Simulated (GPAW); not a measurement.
The system is NbSi.

```
CELL_PARAMETERS angstrom
0.00000 2.57383 2.57383
2.57383 0.00000 2.57383
2.57383 2.57383 0.00000
ATOMIC_POSITIONS crystal
Nb 0.00000 0.00000 0.00000
Si 0.50000 0.50000 0.50000
```

The cell was built by a generator and needn't be a form met in nature.

- Program: GPAW 26.7.0
- Task: relaxation of cell and atoms
- Functional: AM05
- Potentials or basis: PAW data sets generated in the run's folder for this functional
- Cutoff: 600 eV
- Basis: pw
- k mesh: 8 × 8 × 8
- Occupations: fermi-dirac, width 0.05 eV
- Spin: no spin polarisation

At the start: pressure -5.3 GPa; volume 17.05 Å³/atom.

Question: How do energy, volume and symmetry change on relaxing?

Answer: Over 3 steps the energy falls by 10.2 meV/atom and the volume is 16.45 Å³/atom (-3.5 %); space group Fm-3m (No. 225, to 0.05 Å).

The path:
```tsv
step	energy change (eV)	largest force (eV/Å)	pressure (GPa)	volume (Å³)
1	0.0000	0.0000	-5.30	34.10
2	-0.0115	0.0000	-3.55	33.69
3	-0.0205	0.0000	0.14	32.90
```

Final structure:
```
Nb Si
1.0
     0.00000    2.54331    2.54331
     2.54331    0.00000    2.54331
     2.54331    2.54331    0.00000
Nb Si
1 1
Direct
  0.00000 0.00000 0.00000
  0.50000 0.50000 0.50000
```

Caveat: the real-space grid changes only in steps as the cell moves.

Cost: the AM05 cell relaxation behind this (2 atoms in its input) took 46 s (wall time) on one thread of Arm Neoverse V1. The host was shared with other jobs, which can slow a run.
